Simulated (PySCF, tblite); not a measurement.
**C6H6BBrF2: geometry, infrared bands and NMR shifts**

What infrared bands and NMR shifts should C6H6BBrF2 (`C#C[C@@]1(B(F)Br)C[C@@H]1CF`) show?

Programs: tblite 0.8.0 and PySCF 2.14.0, with density-fitted response routines of our own. Each step states its level of theory. These are calculated values for one molecule in the gas phase, unless marked as measured. Atoms are numbered from 0 throughout.

### Step 1. The starting structure

16 atoms, charge 0, multiplicity 1; geometry from: force field or distance geometry start.

Bonds of the start (Å): C0–C1 1.22, C1–C2 1.45, C2–B3 1.58, B3–F4 1.44, B3–Br5 2.01, C2–C6 1.51, C6–C7 1.50, C7–C8 1.50, C8–F9 1.39, C7–C2 1.50, C0–H10 1.05, C6–H11 1.12, C6–H12 1.09, C7–H13 1.13, C8–H14 1.10, C8–H15 1.12.

### Step 2. Relaxing the molecule with GFN2-xTB

What the job is given:

```
{"job": {"kind": "relax", "xc": "GFN2-xTB", "basis": "xTB"}, "charge": 0, "multiplicity": 1}
C      2.439800    -1.798900    -0.091300
C      1.560700    -0.952200    -0.126200
C      0.506100     0.043300    -0.140600
B      0.783900     1.416100     0.588300
F      0.394300     2.634200    -0.081600
Br     2.336900     1.449000     1.862100
C     -0.324500     0.138500    -1.396100
C     -0.891500    -0.512600    -0.173000
C     -1.925600     0.146500     0.686100
F     -1.471600     0.041600     1.997900
H      3.197800    -2.531700    -0.072700
H     -0.019800    -0.509700    -2.252700
H     -0.676500     1.148200    -1.619100
H     -1.021400    -1.628800    -0.254500
H     -2.927900    -0.307600     0.642800
H     -1.968200     1.233100     0.419300
```

Command:

```
OMP_NUM_THREADS=1 python probes_run.py task.json out
```

This one command runs all jobs of the session in turn.

The program printed:

```text
step      E/eV     max force
  0    -834.10729    3.335
  1    -834.34060    5.904
  2    -834.47057    3.710
  3    -834.68037    1.140
  4    -834.73435    0.774
  5    -834.77759    0.496
  6    -834.79025    0.442
  7    -834.80600    0.303
  8    -834.81324    0.373
  9    -834.82714    0.330
 10    -834.83467    0.188
 11    -834.83996    0.164
 12    -834.84388    0.190
 13    -834.84813    0.220
 14    -834.85203    0.160
 15    -834.85526    0.148
 16    -834.85838    0.161
 17    -834.86206    0.145
 18    -834.86536    0.129
 19    -834.86738    0.098
 20    -834.86858    0.091
 21    -834.86977    0.098
 22    -834.87139    0.107
 23    -834.87314    0.117
 24    -834.87451    0.109
 25    -834.87551    0.075
 26    -834.87653    0.088
 27    -834.87783    0.084
 28    -834.87926    0.100
 29    -834.88051    0.095
 30    -834.88140    0.073
 31    -834.88206    0.064
 32    -834.88264    0.059
 33    -834.88314    0.053
 34    -834.88352    0.041
 35    -834.88382    0.045
 36    -834.88409    0.042
 37    -834.88439    0.041
 38    -834.88474    0.050
 39    -834.88513    0.063
 40    -834.88553    0.072
 41    -834.88593    0.060
 42    -834.88639    0.051
 43    -834.88687    0.062
 44    -834.88725    0.046
 45    -834.88747    0.040
 46    -834.88763    0.031
 47    -834.88778    0.029
 48    -834.88792    0.028
 49    -834.88803    0.025
 50    -834.88809    0.021
 51    -834.88814    0.018
 52    -834.88820    0.018
 53    -834.88826    0.021
 54    -834.88833    0.021
 55    -834.88841    0.023
 56    -834.88850    0.022
 57    -834.88857    0.021
 58    -834.88863    0.020
 59    -834.88868    0.018
 60    -834.88871    0.015
 61    -834.88874    0.014
 62    -834.88876    0.011
 63    -834.88878    0.010
```

Along the way: (not every step is listed)

| step | energy from step 0 (eV) | largest force (eV/Å) |
| --- | --- | --- |
| 0 | 0.0000 | 3.3351 |
| 1 | -0.2333 | 5.9041 |
| 2 | -0.3633 | 3.7099 |
| 3 | -0.5731 | 1.1402 |
| 4 | -0.6271 | 0.7738 |
| 5 | -0.6703 | 0.4963 |
| 6 | -0.6830 | 0.4424 |
| 7 | -0.6987 | 0.3030 |
| 8 | -0.7059 | 0.3729 |
| 13 | -0.7408 | 0.2203 |
| 18 | -0.7581 | 0.1287 |
| 23 | -0.7659 | 0.1166 |
| 28 | -0.7720 | 0.0998 |
| 33 | -0.7758 | 0.0526 |
| 38 | -0.7774 | 0.0504 |
| 43 | -0.7796 | 0.0617 |
| 48 | -0.7806 | 0.0281 |
| 53 | -0.7810 | 0.0214 |
| 58 | -0.7813 | 0.0202 |
| 59 | -0.7814 | 0.0181 |
| 60 | -0.7814 | 0.0146 |
| 61 | -0.7814 | 0.0145 |
| 62 | -0.7815 | 0.0112 |
| 63 | -0.7815 | 0.0101 |

Close pairs (by a distance rule), those that changed most:

| bond | before (Å) | after (Å) | change (Å) |
| --- | --- | --- | --- |
| B3–Br5 | 2.009 | 1.875 | -0.134 |
| B3–F4 | 1.444 | 1.321 | -0.123 |
| C7–H13 | 1.127 | 1.084 | -0.043 |
| C6–H11 | 1.117 | 1.079 | -0.037 |
| C2–C7 | 1.504 | 1.541 | +0.037 |
| C8–H15 | 1.120 | 1.094 | -0.026 |
| C0–C1 | 1.221 | 1.197 | -0.024 |
| C2–C6 | 1.508 | 1.528 | +0.019 |

The next job starts from the end point, and lists it.

### Step 3. Vibrational analysis with GFN2-xTB

What the job is given:

```
{"job": {"kind": "ir", "xc": "GFN2-xTB", "basis": "xTB"}, "charge": 0, "multiplicity": 1}
C      2.454612    -1.805208    -0.159079
C      1.588973    -0.978057    -0.164028
C      0.574145     0.040391    -0.161674
B      0.920108     1.365319     0.590569
F      0.169237     2.439018     0.424131
Br     2.415667     1.559825     1.703842
C     -0.320332     0.083077    -1.399325
C     -0.868861    -0.500943    -0.151460
C     -1.930089     0.226141     0.630045
F     -1.644364     0.186923     1.977542
H      3.210118    -2.532276    -0.154539
H     -0.061792    -0.578150    -2.212332
H     -0.681556     1.052651    -1.710383
H     -0.932511    -1.580706    -0.084465
H     -2.906909    -0.252497     0.503795
H     -1.994046     1.283436     0.355951
```

The program printed:

```text
mode    cm-1     km/mol
  1      27.1      0.96
  2      49.6      3.64
  3      85.3      0.11
  4      98.2      1.94
  5     161.9      5.95
  6     167.9      1.01
  7     217.6      2.75
  8     244.6      2.76
  9     306.1      9.56
 10     362.5      9.92
 11     438.9      4.29
 12     458.9      4.62
 13     479.0      5.25
 14     497.2      1.38
 15     543.1     92.28
 16     659.1      9.93
 17     668.2     23.97
 18     807.5      3.82
 19     831.8     38.71
 20     886.7     10.24
 21     934.9     69.66
 22     970.8     11.55
 23    1022.8     33.13
 24    1024.9    134.01
 25    1067.1      7.78
 26    1077.0     82.76
 27    1141.3     10.54
 28    1169.0    104.92
 29    1213.8     21.79
 30    1239.5     42.68
 31    1291.5    181.92
 32    1309.8     14.37
 33    1381.7     11.45
 34    1451.2      1.60
 35    1456.0      4.32
 36    2285.1      7.57
 37    2948.3     30.95
 38    2964.7     15.10
 39    3052.3      9.83
 40    3086.5     12.07
 41    3105.5     12.62
 42    3402.4     12.88
```

The strongest bands and the atoms that carry them (share of the mass-weighted mode):

| cm⁻¹ | km/mol | atoms |
| --- | --- | --- |
| 543 | 92.3 | B3 39 %, C2 14 %, C7 12 % |
| 832 | 38.7 | B3 39 %, C6 15 %, C2 13 %, H12 11 % |
| 935 | 69.7 | H11 29 %, B3 22 %, H12 21 %, C6 13 % |
| 1025 | 134.0 | C8 42 %, F9 28 % |
| 1077 | 82.8 | C2 25 %, H13 21 %, H12 15 %, C7 11 % |
| 1169 | 104.9 | B3 30 %, C2 28 %, F4 18 % |
| 1240 | 42.7 | H13 42 %, C2 21 % |
| 1292 | 181.9 | B3 31 %, C2 30 %, H13 18 % |

### Step 4. Nuclear shieldings: PBE0/pcSseg-1

Same as in step 3 but for these lines:

```diff
@@ -1,2 +1,2 @@
-{"job": {"kind": "ir", "xc": "GFN2-xTB", "basis": "xTB"}, "charge": 0, "multiplicity": 1}
+{"job": {"kind": "nmr", "xc": "PBE0", "basis": "pcSseg-1"}, "charge": 0, "multiplicity": 1}
 C      2.454612    -1.805208    -0.159079
```

Level: GIAO PBE0/pcSseg-1 NMR shielding, non-relativistic, gas phase.

The program printed:

```text
coarse grid: 69024 points
cycle   1  E = -3029.7304252996  dE =  3.600e-01  |g| = 9.558e-01  |ddm| = 4.007e+00
cycle   2  E = -3029.6769503909  dE =  5.347e-02  |g| = 9.993e-01  |ddm| = 1.344e+00
cycle   3  E = -3029.8128787812  dE = -1.359e-01  |g| = 2.511e-01  |ddm| = 8.985e-01
cycle   4  E = -3029.8212510148  dE = -8.372e-03  |g| = 8.993e-02  |ddm| = 2.288e-01
cycle   5  E = -3029.8227950617  dE = -1.544e-03  |g| = 3.729e-02  |ddm| = 9.152e-02
cycle   6  E = -3029.8231117983  dE = -3.167e-04  |g| = 5.226e-03  |ddm| = 3.109e-02
cycle   7  E = -3029.8231180691  dE = -6.271e-06  |g| = 1.439e-03  |ddm| = 6.220e-03
final grid: 146976 points
cycle   8  E = -3029.8230485984  dE =  2.031e-07  |g| = 1.878e-03  |ddm| = 4.962e-03
cycle   9  E = -3029.8230479698  dE =  6.286e-07  |g| = 2.639e-03  |ddm| = 3.461e-03
cycle  10  E = -3029.8230492534  dE = -1.284e-06  |g| = 2.529e-04  |ddm| = 1.995e-03
cycle  11  E = -3029.8230492683  dE = -1.489e-08  |g| = 5.023e-05  |ddm| = 2.295e-04
cycle  12  E = -3029.8230492688  dE = -5.512e-10  |g| = 1.228e-05  |ddm| = 4.924e-05
converged SCF energy = -3029.8230492688

GIAO shielding tensors (ppm)
atom      isotropic    diamagn.    paramagn.     s11        s22        s33       span
  0 C      114.425     259.001    -144.576     38.170     46.613    258.492    220.322
  1 C       94.404     250.929    -156.525     -8.488     -2.064    293.763    302.250
  2 C      173.393     258.675     -85.282    139.048    160.126    221.006     81.958
  3 B       50.250     187.999    -137.750      0.371     74.757     75.620     75.249
  4 F      189.013     466.903    -277.890     34.628    123.145    409.266    374.638
  5 Br    2271.592    3123.881    -852.289   1671.080   2497.968   2645.729    974.649
  6 C      159.259     251.245     -91.987    132.974    163.396    181.406     48.432
  7 C      146.958     250.105    -103.146    107.897    153.319    179.659     71.762
  8 C      100.398     239.542    -139.144     61.794     86.501    152.898     91.104
  9 F      403.668     473.310     -69.642    367.046    378.389    465.570     98.523
 10 H       30.359      34.463      -4.104     24.514     24.906     41.656     17.141
 11 H       30.215      30.616      -0.401     24.765     26.958     38.922     14.157
 12 H       30.329      30.893      -0.564     24.807     28.426     37.755     12.948
 13 H       29.419      31.119      -1.700     23.258     28.336     36.664     13.406
 14 H       26.457      26.672      -0.216     21.453     26.476     31.441      9.988
 15 H       27.402      28.379      -0.977     24.257     27.313     30.637      6.379
```

Wall time 2.7 min (1 thread of Intel Xeon at 2.50GHz, shared host); peak memory 1.1 GiB.

Shifts follow as δ = σ(reference) − σ, with reference shieldings (ppm) from runs at the same level and on the same kind of geometry: ¹H TMS 31.72, ¹³C TMS 186.9, ¹⁹F CFCl3 170.9, ¹¹B BF3·OEt2 100.1, ⁷⁹Br HBr 2622. The references are single molecules in the gas phase, so shifts against H2O, NH3, PH3, H3PO4 or CFCl3 are not on the usual liquid scales and can be off by tens of ppm.

| atoms | environment | σ (ppm) | δ (ppm) | δ scaled to CDCl3 |
| --- | --- | --- | --- | --- |
| C1 | alkyne carbon | 94.4 | 92.5 | 88.4 |
| C8 | sp3 CH2 bonded to F | 100.4 | 86.5 | 82.5 |
| C0 | terminal alkyne carbon | 114.4 | 72.5 | 68.8 |
| C7 | three-membered-ring carbon | 147.0 | 40.0 | 37.1 |
| C6 | three-membered-ring carbon | 159.3 | 27.7 | 25.1 |
| C2 | three-membered-ring carbon | 173.4 | 13.5 | 11.3 |
| H14 | hydrogen on an sp3 CH2 bonded to F | 26.46 | 5.26 | 5.06 |
| H15 | hydrogen on an sp3 CH2 bonded to F | 27.40 | 4.31 | 4.17 |
| H13 | hydrogen on a three-membered-ring carbon | 29.42 | 2.30 | 2.27 |
| H11 | hydrogen on a three-membered-ring carbon | 30.21 | 1.50 | 1.52 |
| H12 | hydrogen on a three-membered-ring carbon | 30.33 | 1.39 | 1.41 |
| H10 | hydrogen on a terminal alkyne carbon | 30.36 | 1.36 | 1.39 |
| B3 | boron bonded to C, Br, F | 50.2 | 49.8 | – |
| F4 | fluorine bonded to B | 189.0 | -18.1 | – |
| F9 | fluorine on an sp3 carbon | 403.7 | -232.7 | – |
| Br5 | bromine bonded to B | 2272 | 350 | – |

The scaled column applies a straight-line fit of computed shieldings to shifts measured in CDCl3, with any fitted terms for Cl, Br or S neighbours, and one for carbons that bear F (root-mean-square error 0.16 ppm for H, 1.9 ppm for C).

Charges from the same density, by scheme (e):

| atoms | Mulliken | IAO | Hirshfeld | ESP fit |
| --- | --- | --- | --- | --- |
| C0 | -0.40 | -0.25 | -0.12 | -0.26 |
| C1 | 0.44 | -0.03 | -0.05 | -0.41 |
| C2 | -0.61 | -0.16 | -0.07 | 0.62 |
| B3 | 0.76 | 0.39 | 0.22 | 0.04 |
| F4 | -0.27 | -0.30 | -0.11 | -0.15 |
| Br5 | -0.21 | 0.01 | -0.04 | -0.03 |
| C6 | -0.05 | -0.25 | -0.07 | -0.38 |
| C7 | -0.27 | -0.11 | -0.03 | -0.22 |
| C8 | 0.25 | 0.04 | 0.03 | 0.03 |
| F9 | -0.34 | -0.33 | -0.12 | -0.22 |

Mayer bond orders: C0–C1 2.42, C1–C2 1.05, C2–B3 0.88, B3–F4 1.11, B3–Br5 1.13, C2–C6 0.90, C6–C7 0.94, C7–C8 1.04, C8–F9 0.88, C7–C2 0.87.

Ring of atoms C2, C6, C7: NICS(0) -43.7, NICS(1) -8.0, NICS(1)zz -22.1 ppm (means of both faces).

In rings of three or four atoms NICS is ruled by the nearby σ bonds, so it says little on aromaticity.

Orbitals, density, ELF and potential are computed afterwards from the orbital file.

Frontier orbitals at PBE0/pcSseg-1, with the share of their density that lies nearest to each atom:

| orbital | energy (eV) | lies on |
| --- | --- | --- |
| HOMO | -7.59 | C0 39 %; C1 26 %; C2 10 % |
| LUMO | -0.89 | B3 52 %; Br5 13 %; F4 9 % |

ELF in a plane through or near 5 of the atoms.

Ten even steps from ' ' (0.00) to '@' (0.99):
```
                                                        
                    ::--::..                            
                ::==**####**::                          
              ..++####%%%%%%==                          
            ..==##**==++==##..                          
            ..++%%##--====##..                          
              ..**%%##**%%##::..                        
                  ....::----::                          
          ..::----::....++##==    ..====::              
          --++**%%##****++##++..::**%%%%==              
      --@@@@@@..==**::##++##**++@@..::##--              
      ++@@@@@@==**%%##--  ====..##**%%@@@@++            
      ..##@@##++****++  ..%%@@%%==..##@@@@**            
            ..::----::  ..%%@@%%::  ..**==              
                          ::==::                        
                                                        
                                                        
                                                        
                                                        
                                                        
```
The map spans 13.1 Å across and 11.2 Å up, centred on the molecule. Atoms in the plane (x, y in Å): C0 (-3.0, -0.5), Br5 (-1.4, 3.0), C7 (0.6, -0.8), C8 (1.9, -0.3), H10 (-3.9, -0.8).

On the surface of density 0.002 e/bohr³ the electrostatic potential runs from -0.98 V near F9 to 1.30 V near H10.

### Step 5. Results

| quantity | value |
| --- | --- |
| strongest single infrared mode (GFN2-xTB) | 1292 cm⁻¹, 182 km/mol |
| zero-point energy (GFN2-xTB) | 66.6 kcal/mol |
| ¹³C shifts against TMS (PBE0/pcSseg-1) | 92.5, 86.5, 72.5, 40.0, 27.7, 13.5 ppm |
| ¹H shifts against TMS (PBE0/pcSseg-1) | 5.26, 4.31, 2.30, 1.50, 1.39, 1.36 ppm |
| ¹¹B shifts against BF3·OEt2 (PBE0/pcSseg-1) | 49.8 ppm |
| ¹⁹F shifts against CFCl3 (PBE0/pcSseg-1) | -18.1, -232.7 ppm |
| ⁷⁹Br shifts against HBr (PBE0/pcSseg-1) | 350 ppm |
| surface potential, least and greatest | -0.98 V and 1.30 V |

In words: Relaxing lowered the energy by 0.781 eV in 63 steps; the close pair that moved most is B3–Br5, from 2.009 to 1.875 Å. No mode is imaginary among the 42: a minimum at this level. The strongest single mode, at 1292 cm⁻¹, is carried by B3, C2, H13. Unscaled tight-binding wavenumbers are off by several per cent, some by more. Its intensities can rank the bands wrongly. At PBE0/pcSseg-1: The largest span, 975 ppm, is at Br5, where the paramagnetic term is -852 ppm. By nearest atom (PBE0/pcSseg-1), the HOMO sits on C0 39 %; C1 26 % and the LUMO on B3 52 %; Br5 13 %. Spin-orbit coupling is left out, which matters for shieldings and couplings at and beside the heavy atoms.
